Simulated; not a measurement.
# H4O4Ti: molecular dynamics, part 2 of 2

Purpose: to follow the molecule's vibrations and see whether its bonds hold. The start is relaxed first. Runs: 166 steps of 0.5 fs at constant energy (fourth-order Milne integrator), with velocities drawn for 1500 K; 166 steps of 0.5 fs under a Nosé-Hoover thermostat at 500 K; 166 steps of 0.5 fs under a Langevin thermostat at 1000 K.

RKS PBE-D4/def2-SVP.

## (9) What the atoms did

The trajectory, every 7 steps (energies from step 0):

| time (fs) | T (K) | potential energy change (meV/atom) | conserved energy change (meV/atom) |
| --- | --- | --- | --- |
| 0.0 | 500 | 0.0 | 0.00 |
| 3.5 | 436 | 6.5 | 0.09 |
| 7.0 | 290 | 21.5 | 0.33 |
| 10.5 | 223 | 28.2 | 0.31 |
| 14.0 | 243 | 26.0 | 0.13 |
| 17.5 | 268 | 23.6 | 0.07 |
| 21.0 | 249 | 25.8 | 0.22 |
| 24.5 | 242 | 26.8 | 0.34 |
| 28.0 | 290 | 22.0 | 0.16 |
| 31.5 | 297 | 21.4 | 0.04 |
| 35.0 | 231 | 28.4 | 0.14 |
| 38.5 | 170 | 35.0 | 0.32 |
| 42.0 | 174 | 34.8 | 0.35 |
| 45.5 | 239 | 28.4 | 0.12 |
| 49.0 | 262 | 26.4 | 0.02 |
| 52.5 | 205 | 32.6 | 0.15 |
| 56.0 | 145 | 39.2 | 0.35 |
| 59.5 | 172 | 37.0 | 0.36 |
| 63.0 | 291 | 25.3 | 0.10 |
| 66.5 | 362 | 18.8 | 0.02 |
| 70.0 | 313 | 24.6 | 0.20 |
| 73.5 | 234 | 33.5 | 0.41 |
| 77.0 | 244 | 33.4 | 0.34 |
| 80.5 | 344 | 23.8 | 0.06 |
| 83.0 | 308 | 28.3 | 0.27 |

time (fs), T (K) and a bar:
```
      0.0        500 ##############################
      3.5        436 ########################
      7.0        290 ############
     11.0        196 ###
     14.5        208 ####
     18.0        281 ###########
     21.5        293 ############
     25.5        279 ###########
     29.0        226 ######
     32.5        222 ######
     36.0        254 ########
     39.5        250 ########
     43.5        232 ######
     47.0        167 #
     50.5        158 
     54.0        216 #####
     57.5        257 #########
     61.5        280 ###########
     65.0        259 #########
     68.5        254 ########
     72.0        316 ##############
     76.0        321 ##############
     79.5        334 ###############
     83.0        308 #############
```

## (10) Frames from the trajectory

Extended XYZ, with forces in eV/Å:

```xyz
9
time_fs=10.5 T=223 dE=0.2538
Ti   -0.158   -0.105    0.011    1.721   -1.218    0.284
O    -0.117   -0.376    1.868   -0.391    0.644   -1.073
H    -0.534    0.325    2.418    0.200   -0.295   -0.095
O     1.594   -0.054   -0.683   -2.593    2.039    0.137
H     2.050   -0.847   -0.500    1.352   -2.080    0.440
O    -0.971    1.377   -0.531   -1.281    0.480   -0.775
H    -1.731    1.462   -1.176    0.932   -0.054    0.765
O    -0.899   -1.615   -0.722   -0.573    0.102    0.938
H    -1.523   -2.114   -0.123    0.633    0.382   -0.621
9
time_fs=21.0 T=249 dE=0.2320
Ti   -0.152   -0.096    0.036    0.729   -0.281   -0.245
O    -0.113   -0.402    1.874   -0.406    0.639   -0.745
H    -0.584    0.232    2.459    0.233   -0.269   -0.112
O     1.537   -0.078   -0.708   -1.594    1.704    0.206
H     1.929   -0.918   -0.552    1.105   -1.776    0.245
O    -0.985    1.390   -0.569   -0.620   -0.081   -0.439
H    -1.593    1.520   -1.346    0.673   -0.163    0.830
O    -0.844   -1.607   -0.723   -0.860    0.014    0.839
H    -1.579   -2.003   -0.174    0.742    0.213   -0.579
9
time_fs=31.0 T=306 dE=0.1838
Ti   -0.133   -0.094    0.055   -1.426    0.712   -0.543
O    -0.125   -0.400    1.826   -0.099    0.210    0.557
H    -0.551    0.072    2.564    0.081   -0.056   -0.071
O     1.449   -0.106   -0.704    1.329    0.260   -0.373
H     1.977   -0.918   -0.666    0.289   -0.214   -0.021
O    -1.000    1.392   -0.587    0.159   -0.422    0.462
H    -1.404    1.560   -1.457    0.087   -0.077    0.108
O    -0.804   -1.577   -0.705   -0.787   -0.550    0.020
H    -1.569   -2.046   -0.303    0.366    0.136   -0.138
9
time_fs=41.5 T=197 dE=0.2924
Ti   -0.138   -0.080    0.064   -0.470   -0.280   -0.735
O    -0.142   -0.387    1.805    0.116   -0.020    0.679
H    -0.467   -0.117    2.669   -0.124    0.148    0.304
O     1.438   -0.136   -0.717    2.639   -1.062   -0.514
H     2.142   -0.864   -0.824   -1.446    1.397    0.285
O    -1.008    1.371   -0.577    0.022   -0.088    1.458
H    -1.145    1.542   -1.499   -0.194    0.296   -1.282
O    -0.792   -1.565   -0.692    0.137    0.137   -0.578
H    -1.498   -2.144   -0.418   -0.680   -0.529    0.384
9
time_fs=52.0 T=171 dE=0.3249
Ti   -0.150   -0.073    0.058    1.577   -1.796   -0.061
O    -0.159   -0.366    1.837    0.051    0.209   -0.620
H    -0.390   -0.253    2.766   -0.093    0.124    0.180
O     1.502   -0.145   -0.745    0.811   -0.660    0.135
H     2.250   -0.814   -0.922   -1.690    1.252    0.489
O    -1.026    1.361   -0.557   -0.350    0.314    0.643
H    -0.879    1.555   -1.485    0.005    0.341   -0.838
O    -0.813   -1.577   -0.700    0.354    0.824   -0.366
H    -1.442   -2.227   -0.401   -0.664   -0.608    0.436
9
time_fs=62.0 T=310 dE=0.2083
Ti   -0.135   -0.098    0.049    0.689   -0.540    0.024
O    -0.176   -0.333    1.851    0.029    0.139   -0.863
H    -0.344   -0.295    2.807    0.006    0.086   -0.193
O     1.531   -0.115   -0.746   -0.427   -0.040    0.494
H     2.183   -0.837   -0.898   -0.536    0.408    0.146
O    -1.055    1.376   -0.549    0.498   -0.343    0.068
H    -0.724    1.689   -1.417   -0.173    0.054    0.114
O    -0.852   -1.583   -0.713   -0.059    0.235    0.153
H    -1.398   -2.247   -0.258   -0.027    0.003    0.057
9
time_fs=72.5 T=269 dE=0.2678
Ti   -0.107   -0.136    0.039   -1.458    1.336   -0.475
O    -0.192   -0.289    1.811    0.064   -0.182    0.325
H    -0.306   -0.248    2.778    0.071    0.069   -0.411
O     1.518   -0.060   -0.711   -0.763    1.964    0.423
H     1.980   -0.859   -0.828    1.423   -2.060   -0.480
O    -1.058    1.370   -0.532    1.124   -0.145   -0.529
H    -0.689    1.912   -1.293   -0.461   -0.756    0.979
O    -0.902   -1.581   -0.715   -0.379   -0.799    0.894
H    -1.338   -2.216   -0.082    0.380    0.572   -0.727
9
time_fs=83.0 T=308 dE=0.2546
Ti   -0.106   -0.150    0.018   -1.329    0.724   -0.550
O    -0.201   -0.257    1.764    0.116   -0.361    0.935
H    -0.242   -0.104    2.719    0.029    0.097   -0.030
O     1.533   -0.009   -0.668   -0.129    1.793    0.421
H     1.911   -0.832   -0.889    1.270   -2.025   -0.768
O    -1.018    1.318   -0.493    0.300    1.042   -0.762
H    -0.704    2.059   -1.085   -0.318   -0.937    0.705
O    -0.951   -1.590   -0.697   -0.232   -0.865    0.807
H    -1.321   -2.227   -0.027    0.292    0.532   -0.758
```

Reading of run 2. Against a set 500 K the second half averages 250 K with a spread of 61 K; 30 meV/atom has gone into potential energy, and a thermostat that acts over some 100 fs has not made it up in 83 fs. The conserved energy strays from its start by at most 0.44 meV/atom, 1.7 % of the mean kinetic energy, so a step of 0.5 fs is short enough over this time. No bond forms or breaks.

## (11) Run 3

166 steps of 0.5 fs under a Langevin thermostat at 1000 K, from the relaxed start.

input.yaml reads:

```yaml
crystal:
  periodic: [false, false, false]
  atoms:
    - { symbol: Ti, position_ang: [-0.130438, -0.136553, -0.00879] }
    - { symbol: O, position_ang: [-0.13747, -0.323095, 1.78887] }
    - { symbol: H, position_ang: [-0.415426, 0.335282, 2.448473] }
    - { symbol: O, position_ang: [1.573087, -0.035489, -0.622137] }
    - { symbol: H, position_ang: [2.250129, -0.720777, -0.482385] }
    - { symbol: O, position_ang: [-0.978109, 1.379834, -0.491967] }
    - { symbol: H, position_ang: [-1.812829, 1.453637, -0.986493] }
    - { symbol: O, position_ang: [-0.956347, -1.591982, -0.69353] }
    - { symbol: H, position_ang: [-1.394298, -2.290757, -0.177842] }
basis:
  gaussian: { orbitals: def2-SVP }
hamiltonian:
  xc: pbe
  dispersion: d4
md:
  timestep: 0.5
  n_steps: 166
  ensemble: nvt_langevin
  temperature: 1000.0
  initial_velocities: maxwell_boltzmann
  seed: 334040
  friction: 0.05
```

The run is started by

```
dft run input.yaml --threads 4 --pin off --max-ram 5120MiB --backend cpu --events-out ev --progress --plain --runs-dir out
```

Standard output (excerpt; [...] marks lines left out):

```text
Warning: RAYON_NUM_THREADS=4 ignored (pool sized by the plan → 4); use --threads N
[...]
Functional definition: PBE
[...]
1184 factors; their error is unknown
[...]
mean field -31350.86546556 eV, -1152.1230554794 hartree, gradient 3.6e-5 eV, S^2 0.000000; 0 other end points of the search recorded, 0 dependent functions left out
[...]
reference -31350.86557185 eV, -1152.1230593857 hartree; 29, 29 occupied and 78, 78 virtual orbitals, 1184 factors
md step     0: t =     0.00 fs  T =   888.9 K  F+E_penalty+E_count = -31351.03908307 eV  E_kin = 1.034080 eV  (30 SCF iters)
[...]
md step    21: t =    10.50 fs  T =   567.2 K  F+E_penalty+E_count = -31350.61075027 eV  E_kin = 0.659893 eV  (31 SCF iters, 3 dispersion substeps)
[...]
md step    42: t =    21.00 fs  T =   820.6 K  F+E_penalty+E_count = -31350.69482126 eV  E_kin = 0.954617 eV  (30 SCF iters, 3 dispersion substeps)
[...]
md step    63: t =    31.50 fs  T =   973.4 K  F+E_penalty+E_count = -31350.56371620 eV  E_kin = 1.132416 eV  (31 SCF iters, 3 dispersion substeps)
[...]
md step    82: t =    41.00 fs  T =   620.1 K  F+E_penalty+E_count = -31350.32166053 eV  E_kin = 0.721344 eV  (32 SCF iters, 3 dispersion substeps)
md step    83: t =    41.50 fs  T =   667.6 K  F+E_penalty+E_count = -31350.31219836 eV  E_kin = 0.776632 eV  (32 SCF iters, 3 dispersion substeps)
```

## (12) The log goes on: dynamics from the start

The log, continued (excerpt; [...] marks lines left out):

```text
md step    84: t =    42.00 fs  T =   673.4 K  F+E_penalty+E_count = -31350.29327783 eV  E_kin = 0.783410 eV  (31 SCF iters, 3 dispersion substeps)
[...]
md step   104: t =    52.00 fs  T =   788.3 K  F+E_penalty+E_count = -31350.69368148 eV  E_kin = 0.917072 eV  (32 SCF iters, 3 dispersion substeps)
[...]
md step   124: t =    62.00 fs  T =  1085.3 K  F+E_penalty+E_count = -31350.36987032 eV  E_kin = 1.262629 eV  (32 SCF iters, 3 dispersion substeps)
[...]
md step   144: t =    72.00 fs  T =  1105.2 K  F+E_penalty+E_count = -31350.18512638 eV  E_kin = 1.285763 eV  (31 SCF iters, 3 dispersion substeps)
[...]
md step   164: t =    82.00 fs  T =   669.2 K  F+E_penalty+E_count = -31349.93697180 eV  E_kin = 0.778509 eV  (32 SCF iters, 3 dispersion substeps)
[...]
Total energy: -31349.91111194 eV, -1152.0879836309 hartree
Atom 0 at     0.068746    -0.187874     0.199334 Å, force    -2.586505     0.999906    -4.498178 eV/Å
Atom 1 at     0.034268    -0.620070     1.901246 Å, force    -1.509318    -0.975599    -3.431997 eV/Å
Atom 2 at     0.329921    -0.469588     2.736777 Å, force     1.470391     0.709317     4.324490 eV/Å
Atom 3 at     1.752871    -0.043634    -0.449355 Å, force     0.845343     1.820266     1.621240 eV/Å
Atom 4 at     2.211098     0.746603     0.037107 Å, force    -0.702568    -1.653701    -1.205710 eV/Å
Atom 5 at    -0.803568     1.467026    -0.272514 Å, force     1.101693    -1.620039     0.890868 eV/Å
Atom 6 at    -1.591362     2.045262    -0.355001 Å, force     0.383627    -0.571088     0.183240 eV/Å
Atom 7 at    -0.761081    -1.419495    -1.091022 Å, force     2.410985    -0.155971     0.432985 eV/Å
Atom 8 at    -0.139861    -1.968040    -1.724038 Å, force    -1.413650     1.446909     1.683062 eV/Å
Dipole moment:     0.287184     0.282084     0.490314 e Å
```

Wall time 3.4 min (4 threads of Arm Neoverse V1, shared host); peak memory 0.16 GiB.

## (13) What the atoms did

The trajectory, every 7 steps (energies from step 0):

| time (fs) | T (K) | potential energy change (meV/atom) |
| --- | --- | --- |
| 0.0 | 889 | 0.0 |
| 3.5 | 848 | 13.3 |
| 7.0 | 638 | 44.4 |
| 10.5 | 567 | 47.6 |
| 14.0 | 777 | 50.1 |
| 17.5 | 722 | 41.7 |
| 21.0 | 821 | 38.3 |
| 24.5 | 643 | 57.3 |
| 28.0 | 649 | 77.5 |
| 31.5 | 973 | 52.8 |
| 35.0 | 794 | 56.7 |
| 38.5 | 676 | 72.3 |
| 42.0 | 673 | 82.9 |
| 45.5 | 1003 | 68.1 |
| 49.0 | 906 | 67.3 |
| 52.5 | 766 | 40.4 |
| 56.0 | 958 | 46.6 |
| 59.5 | 915 | 78.7 |
| 63.0 | 945 | 85.8 |
| 66.5 | 946 | 65.2 |
| 70.0 | 1530 | 49.2 |
| 73.5 | 941 | 95.1 |
| 77.0 | 954 | 96.2 |
| 80.5 | 882 | 99.0 |
| 83.0 | 671 | 125.3 |

time (fs), T (K) and a bar:
```
      0.0        889 ##################
      3.5        848 ################
      7.0        638 ######
     11.0        516 
     14.5        587 ###
     18.0        714 #########
     21.5        849 ################
     25.5        697 #########
     29.0        659 #######
     32.5        802 ##############
     36.0        823 ###############
     39.5        706 #########
     43.5        838 ###############
     47.0       1144 ##############################
     50.5        807 ##############
     54.0        700 #########
     57.5        792 #############
     61.5       1138 #############################
     65.0       1111 ############################
     68.5       1149 ##############################
     72.0       1105 ############################
     76.0        805 ##############
     79.5        932 ####################
     83.0        671 #######
```

## (14) Snapshots as a file

Extended XYZ, with forces in eV/Å:

```xyz
9
time_fs=10.5 T=567 dE=0.4283
Ti   -0.130   -0.118   -0.055    0.534    2.175    1.883
O    -0.131   -0.442    1.728    0.145    0.272    0.395
H    -0.062    0.157    2.495   -0.024   -0.088   -0.221
O     1.532   -0.001   -0.654    1.379   -0.101   -0.338
H     2.190   -0.693   -0.451   -0.006    0.105   -0.125
O    -0.961    1.413   -0.502    2.732    0.271    1.799
H    -1.716    1.398   -1.013   -3.209    0.157   -2.094
O    -0.884   -1.558   -0.564   -0.775   -0.803   -2.737
H    -1.135   -2.248    0.004   -0.776   -1.987    1.438
9
time_fs=21.0 T=821 dE=0.3443
Ti   -0.072   -0.047   -0.038   -1.683   -2.053    0.639
O    -0.128   -0.542    1.685    0.478    0.678    1.153
H     0.030   -0.089    2.543   -0.169   -0.159   -0.465
O     1.570   -0.051   -0.670    2.020   -0.063   -0.012
H     2.314   -0.477   -0.178   -0.477    0.238   -0.499
O    -0.945    1.459   -0.475    0.705    0.374    0.817
H    -1.550    1.463   -1.202   -1.065    0.209   -1.111
O    -0.889   -1.612   -0.565    0.064    0.494   -0.324
H    -1.231   -2.200    0.140    0.127    0.281   -0.198
9
time_fs=31.0 T=909 dE=0.4500
Ti   -0.063   -0.034   -0.004    0.252   -2.872   -0.686
O    -0.044   -0.657    1.697   -0.078    1.807    1.583
H    -0.239   -0.046    2.479    0.252   -0.988   -1.086
O     1.691   -0.089   -0.658   -0.929    0.392    0.552
H     2.328   -0.194    0.076    0.101   -0.096   -0.173
O    -0.974    1.452   -0.423   -0.458    0.350   -0.509
H    -1.575    1.581   -1.194    0.349   -0.005    0.534
O    -0.915   -1.585   -0.612    0.258    0.281    0.689
H    -1.060   -2.317    0.064    0.253    1.131   -0.904
9
time_fs=41.5 T=668 dE=0.7269
Ti   -0.056   -0.038    0.039    0.452   -0.035   -2.249
O     0.025   -0.675    1.716   -0.050    1.044    0.834
H    -0.321    0.072    2.252    0.048   -0.328    0.512
O     1.724   -0.093   -0.631   -1.589    0.211    0.465
H     2.436    0.093    0.004    0.167   -0.011    0.086
O    -1.024    1.505   -0.351   -0.746   -0.260   -1.014
H    -1.675    1.814   -1.089    1.592   -0.848    1.720
O    -0.894   -1.487   -0.657    1.552   -1.837    0.945
H    -0.416   -2.314   -0.205   -1.427    2.065   -1.298
9
time_fs=52.0 T=788 dE=0.3454
Ti   -0.077   -0.057    0.021    0.801   -1.303    0.931
O    -0.025   -0.698    1.752   -0.278    1.468    0.645
H    -0.285   -0.102    2.515    0.305   -0.746   -0.880
O     1.664   -0.093   -0.548   -1.172   -0.080   -0.608
H     2.369    0.245   -0.004    0.935    0.332    0.624
O    -1.013    1.409   -0.249   -0.723    1.295   -0.515
H    -1.393    2.099   -0.841    0.343   -0.567    0.483
O    -0.830   -1.479   -0.763    1.188   -1.413   -0.474
H    -0.105   -2.199   -0.696   -1.398    1.014   -0.205
9
time_fs=62.0 T=1085 dE=0.6692
Ti   -0.027   -0.106    0.005   -0.490   -2.007    2.839
O    -0.038   -0.728    1.816    0.173    1.045   -0.698
H     0.021   -0.350    2.736   -0.113   -0.201   -1.199
O     1.690   -0.102   -0.493   -1.589   -0.997   -2.080
H     2.301    0.302    0.065    2.367    1.300    1.799
O    -0.923    1.371   -0.228    0.567   -0.614    0.427
H    -1.373    2.141   -0.506   -0.955    1.612   -0.597
O    -0.813   -1.488   -0.852    2.332   -1.235   -1.514
H     0.012   -1.999   -1.270   -2.292    1.096    1.022
9
time_fs=72.5 T=1012 dE=0.9018
Ti    0.034   -0.199    0.097   -2.003    0.522   -0.056
O    -0.008   -0.670    1.874   -0.652   -0.393   -5.223
H     0.147   -0.537    2.755    0.675    0.695    4.005
O     1.748   -0.096   -0.435   -0.778   -0.700   -0.874
H     2.266    0.390    0.189    1.261    0.828    0.943
O    -0.838    1.387   -0.284    1.039   -1.394    0.504
H    -1.379    2.184   -0.350   -0.065    0.009    0.050
O    -0.808   -1.454   -0.977    3.387   -1.537   -1.911
H    -0.059   -1.971   -1.640   -2.864    1.969    2.562
9
time_fs=83.0 T=671 dE=1.1281
Ti    0.069   -0.188    0.199   -2.587    1.000   -4.498
O     0.034   -0.620    1.901   -1.509   -0.976   -3.432
H     0.330   -0.470    2.737    1.470    0.709    4.324
O     1.753   -0.044   -0.449    0.845    1.820    1.621
H     2.211    0.747    0.037   -0.703   -1.654   -1.206
O    -0.804    1.467   -0.273    1.102   -1.620    0.891
H    -1.591    2.045   -0.355    0.384   -0.571    0.183
O    -0.761   -1.419   -1.091    2.411   -0.156    0.433
H    -0.140   -1.968   -1.724   -1.414    1.447    1.683
```

On run 3: Against a set 1000 K the second half averages 939 K with a spread of 183 K. The bonds all hold.

## (15) Summary of results

What follows sums up all 2 parts.

| quantity | value |
| --- | --- |
| relaxation of the start | 10 moves, 0.848 eV lower |
| run 1: length | 166 steps of 0.5 fs |
| run 1: temperature, first and last step | 1500 and 1079 K |
| run 1: temperature, second half | mean 843 K, from 425 to 1179 K |
| run 1: potential energy, second half | +66 meV/atom from this run's first step |
| run 1: largest change of the total energy | 0.35 meV/atom |
| run 1: bonds formed or broken | 0 |
| run 2: length | 166 steps of 0.5 fs |
| run 2: temperature, first and last step | 500 and 308 K |
| run 2: temperature, second half | mean 250 K, from 125 to 365 K |
| run 2: potential energy, second half | +30 meV/atom from this run's first step |
| run 2: largest change of the conserved energy | 0.44 meV/atom |
| run 2: bonds formed or broken | 0 |
| run 3: length | 166 steps of 0.5 fs |
| run 3: temperature, first and last step | 889 and 671 K |
| run 3: temperature, second half | mean 939 K, from 617 to 1530 K |
| run 3: potential energy, second half | +74 meV/atom from this run's first step |
| run 3: bonds formed or broken | 0 |

Mean temperatures of the second halves: 843 K, 250 K, 939 K. No bond formed or broke in any run. A run of 83 fs with 9 atoms shows the motion but fixes no equilibrium value. The nuclei move classically, without zero-point motion, which matters most for hydrogen.
